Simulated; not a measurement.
# TiGeIr: one candidate of a structure search, part 2 of 2

Aim: relax a trial structure of TiGeIr and see where it ends.

DFT PBE, scalar-relativistic, plane waves, PAW. Earlier steps stand in the parts before.

**4. Spin check on a coarse mesh**

The input, input.yaml:

```yaml
crystal:
  lattice:
    - [3.6062270451, 0.0, 0.0]
    - [0.0, 3.6062270451, 0.0]
    - [0.0, 0.0, 4.7229553222]
  atoms:
    - { symbol: Ti, position: [0.0, 0.0, 0.0], spin: 1.0 }
    - { symbol: Ge, position: [0.5, 0.5, 0.5] }
    - { symbol: Ir, position: [0.5, 0.5, 0.0], spin: 1.0 }
basis:
  ecutwfc: 420
kpoints:
  mp_grid: { grid: [6, 6, 4] }
hamiltonian:
  xc: pbe
scf:
  occupations: { method: gaussian, width: 0.1 }
  lower_state_search: "off"
output:
  forces: true
  stress: true
  eigenvalues: true
  populations: true
magnetization:
  spin_polarized: true
```

Command:

```bash
$ dft run input.yaml --threads 1 --pin off --max-ram 2560MiB --backend cpu --events-out ev --progress --plain --runs-dir out
```

The log of the run, cut to the lines that bear on the results:

```text
[...]
SCF converged after 18 iterations
Magnetization: 0.3379 μB (21.6689 up, 21.3311 down)
Absolute magnetization: 0.3829 μB (∫|ρ↑−ρ↓|, with the PAW one-centre terms)
Spin contamination: 0.0147 ħ² per cell (⟨S²⟩ above its minimum at these occupations)
Per-site moments (μB) at R_I (Å): [(0.2571483237982116, 1.0518698842115208), (-0.004255997473414203, 0.9741095352037499), (-0.011784352078462266, 0.9741095352037499)]
Free energy (F): -18729.947278 eV
[...]
E sigma→0 (E₀):  -18729.941493 eV
Entropy (-TS):   -0.011569 eV (-3.856 meV/atom)
Fermi energy:    12.637046 eV
[...]
--- Forces (eV/Å), atoms counted from 1 ---
  atom   1  Ti    -0.00000000     0.00000000     0.00000000
  atom   2  Ge     0.00000000    -0.00000000    -0.00000000
  atom   3  Ir    -0.00000000    -0.00000000    -0.00000000
[...]
--- Stress (GPa, compression-positive) ---
        0.146059      -0.000000       0.000000
       -0.000000       0.146059       0.000000
        0.000000       0.000000      -0.100787
  P = ⅓ Tr σ = 0.0638 GPa (0.638 kbar)
--- Band table (eV; the first three rows and the last of 60) ---
  k-point 0 ↑: bands = ["-79.6685", "-45.2068", "-36.8252", "-36.5076", "-36.5076", "-21.6519", "-21.3321", "-21.3321", "-12.3548", "-12.3422", "-12.2707", "-12.2251", "-12.2251", "1.9728", "7.0096", "7.6164", "8.3317", "9.6118", "9.6118", "10.3367", "12.1888", "13.9667", "13.9667", [...]
--- Löwdin populations: 3 sites ---
  site symbol       q [e]    m [muB]
     0     Ti     11.5013     0.3549
     1     Ge     14.3747    -0.0098
     2     Ir     16.8858    -0.0202
  spilling = 0.005538 (of n_electrons = 43.000000)
```

Wall time 16 s (1 thread of Intel Xeon Platinum 8259CL at 2.50GHz (Skylake/Cascade Lake), shared host); peak memory 0.46 GiB.

By site:

```
atom  moment in the atom's sphere (μB)  Löwdin electrons
 Ti1                              0.26             11.50
 Ge2                              0.00             14.37
 Ir3                             -0.01             16.89
```

The Löwdin counts miss 0.24 of the 43 electrons, which the atomic orbitals do not span, so they are no charges.

The same cell is solved with trial moments on Ir and Ti. The largest site moment that stays is 0.26 μB and the cell's total 0.34 μB. The workflow keeps spin only above 0.25 μB on a site, so spin is kept from here on.

**5. Relaxation on the finer mesh**

The end of the coarse run is made exact in the group found at a tolerance of 0.06 Å and reduced to its primitive cell.

The input, input.yaml:

```yaml
crystal:
  lattice:
    - [3.6062270451, 0.0, 0.0]
    - [0.0, 3.6062270451, 0.0]
    - [0.0, 0.0, 4.7229553222]
  atoms:
    - { symbol: Ti, position: [0.0, 0.0, 0.0], spin: 0.28 }
    - { symbol: Ge, position: [0.5, 0.5, 0.5] }
    - { symbol: Ir, position: [0.5, 0.5, 0.0] }
basis:
  ecutwfc: 420
kpoints:
  mp_grid: { grid: [14, 14, 10] }
hamiltonian:
  xc: pbe
scf:
  occupations: { method: gaussian, width: 0.1 }
output:
  forces: true
  stress: true
  eigenvalues: true
  populations: true
magnetization:
  spin_polarized: true
relax:
  adjacent_minimum: "off"
  f_tol: 0.01
  max_steps: 80
  cell: { stress_tol: 0.05 }
```

Command:

```bash
$ dft run input.yaml --threads 1 --pin off --max-ram 2560MiB --backend cpu --events-out ev --progress --plain --runs-dir out
```

The log of the run, cut to the lines that bear on the results:

```text
Warning: RAYON_NUM_THREADS=1 ignored (pool sized by the plan → 1); use --threads N
[...]
Pseudopotentials: kind: paw
Pseudopotential: Ti, paw, valence charge 12, recommended cutoff 420 eV (normal), Ti.paw
Pseudopotential: Ge, paw, valence charge 14, recommended cutoff 420 eV (normal), Ge.paw
Pseudopotential: Ir, paw, valence charge 17, recommended cutoff 420 eV (normal), Ir.paw
Functional definition: PBE
[...]
Crystal: 3 atoms, lattice volume = 61.421 Å³
Basis set: ecut = 420 eV, 1175 PW (Γ), exchange–correlation on 50×50×64 points (8 copies of the dense FFT grid, shifted against one another)
Bands: 26, of which v1, the nominal top of the filled ones, is band 22 counted from 1 (21 counted from 0)
Symmetry: 16 space group operations
Space group: P4/mmm (ITA 123), of the structure as read, at distance tolerance 3.9e-5 Å
[...]
  P = ⅓ Tr σ = 0.0024 GPa (0.024 kbar)
--- Band table (eV; the first three rows and the last of 432) ---
[... band rows left out ...]
[...]
--- Relaxed structure (3 steps of the walk, 3 accepted, 1 SCFs on fresh bases) ---
  F+E_penalty+E_count = -18729.95597582 eV   max|allowed force component| = 1.137e-29 eV/Å   (the final SCF, on the basis selected at the relaxed cell)
  cell:  # Å, volume = 61.5419 Å³
    - [3.604553322542093, 5.280902507969254e-34, -2.992511421182577e-33]
    - [5.280902507969254e-34, 3.604553322542093, -1.0561805015938508e-33]
    - [-3.91919243205238e-33, -1.3832443877831932e-33, 4.736615620326618]
  atoms:
    - { symbol: Ti, position: [5.563091287137025e-37, 9.735409752489789e-37, 7.698984238643684e-37] }
    - { symbol: Ge, position: [0.5, 0.5, 0.49999999999999994] }
    - { symbol: Ir, position: [0.5, 0.5, -4.247715442009401e-37] }
--- Löwdin populations: 3 sites ---
  site symbol       q [e]    m [muB]
     0     Ti     11.4918     0.4941
     1     Ge     14.3767    -0.0156
     2     Ir     16.8971    -0.0226
  spilling = 0.005452 (of n_electrons = 43.000000)
```

Run time: 3.6 min. Hardware: 1 thread of Intel Xeon Platinum 8259CL at 2.50GHz (Skylake/Cascade Lake), shared host; peak memory 0.83 GiB.

The steps of the relaxation:

```csv
step,energy from step 1 (eV/cell),largest force component (eV/Å),pressure (GPa),volume (Å³)
1,0.0000,0.0000,0.38,61.42
2,-0.0005,0.0000,-0.14,61.63
3,-0.0006,0.0000,0.00,61.54
4,-0.0006,0.0000,0.00,61.54
```

Step 1 is the start. Step 4 repeats the geometry before it on a plane-wave basis chosen anew for that cell, so its energy need not be comparable with the rows above.

|  | before | after | change |
| --- | --- | --- | --- |
| a (Å) | 3.606 | 3.605 | 0.0 % |
| b (Å) | 3.606 | 3.605 | 0.0 % |
| c (Å) | 4.723 | 4.737 | +0.3 % |
| volume (Å³/atom) | 20.47 | 20.51 | +0.2 % |
| shortest distance (Å) | 2.361 | 2.368 | +0.3 % |
| space group (0.01 Å) | P4/mmm | P4/mmm | same |

Forces and stress were held to the start's 16 operations: a distortion of lower symmetry was not tested.

Per atom:

```
atom  moment in the atom's sphere (μB)  Löwdin electrons
 Ti1                              0.36             11.49
 Ge2                             -0.01             14.38
 Ir3                             -0.01             16.90
```

The Löwdin counts miss 0.23 of the 43 electrons, which the atomic orbitals do not span, so they are no charges.

**6. A further run, with the input changed**

The input, input.yaml:

```yaml
crystal:
  lattice:
    - [3.6045533225, 0.0, 0.0]
    - [0.0, 3.6045533225, 0.0]
    - [0.0, 0.0, 4.7366156203]
  atoms:
    - { symbol: Ti, position: [0.0, 0.0, 0.0], spin: 0.28 }
    - { symbol: Ge, position: [0.5, 0.5, 0.5] }
    - { symbol: Ir, position: [0.5, 0.5, 0.0] }
basis:
  ecutwfc: 30
kpoints:
  mp_grid: { grid: [14, 14, 10] }
hamiltonian:
  xc: pbe
scf:
  occupations: { method: gaussian, width: 0.1 }
  max_iter: 80
output:
  forces: true
  eigenvalues: true
  stress: true
magnetization:
  spin_polarized: true
```

Command:

```bash
$ dft run input.yaml --threads 1 --pin off --max-ram 2560MiB --backend cpu --events-out ev --progress --plain --runs-dir out
```

The log of the run:

```text
Error: inconsistent input (basis.ecutwfc, kpoints): the smallest per-k basis holds n_pw = 16 plane waves (k-point 186, counted from 0 among those solved) but the deck needs at least 23 band(s) per channel, and no run solves more bands than the smallest per-k basis has plane waves; raise basis.ecutwfc until the smallest per-k basis, which caps the automatic band count, holds at least 23 plane waves
```

Wall time 0.18 s (1 thread of Intel Xeon Platinum 8259CL at 2.50GHz (Skylake/Cascade Lake), shared host); peak memory 0.093 GiB.

**7. Diagnosis**

The run ended at the input check. It says: «inconsistent input (basis.ecutwfc, kpoints): the smallest per-k basis holds n_pw = 16 plane waves (k-point 186, counted from 0 among those solved) but the deck needs at least 23 band(s) per channel ...»

Look at the input: basis.ecutwfc is 30. With so few plane waves the basis is incomplete by a wide margin. At this value the smallest basis holds 16 plane waves, fewer than the 23 bands to be solved.

Remedy: set basis.ecutwfc to 420.

**8. Summary of results**

What follows sums up all 2 parts. Changes of volume or cell count from the first structure of part 1.

```
                              quantity                                                                      value
symmetry at the end (tolerance 0.05 Å)                                               space group P4/mmm (No. 123)
                     conventional cell  a = 3.605 Å, b = 3.605 Å, c = 4.737 Å, α = 90.00°, β = 90.00°, γ = 90.00°
                                volume                                                              20.51 Å³/atom
              energy over the elements                                                               0.00 eV/atom
                       gap on the mesh                                                               none (metal)
                          total moment                                                               0.47 μB/cell
```

**Reading.** The space group P4/mmm (No. 123) is kept, and the volume per atom grows by 4.5 % from the first guess. The formation energy of this structure is too near zero to say whether it is bound against the elements. No finished test with a distortion of lower symmetry is shown, so the end may be a saddle point. Spin-orbit coupling is left out for Ir. Other magnetic orders were not searched.
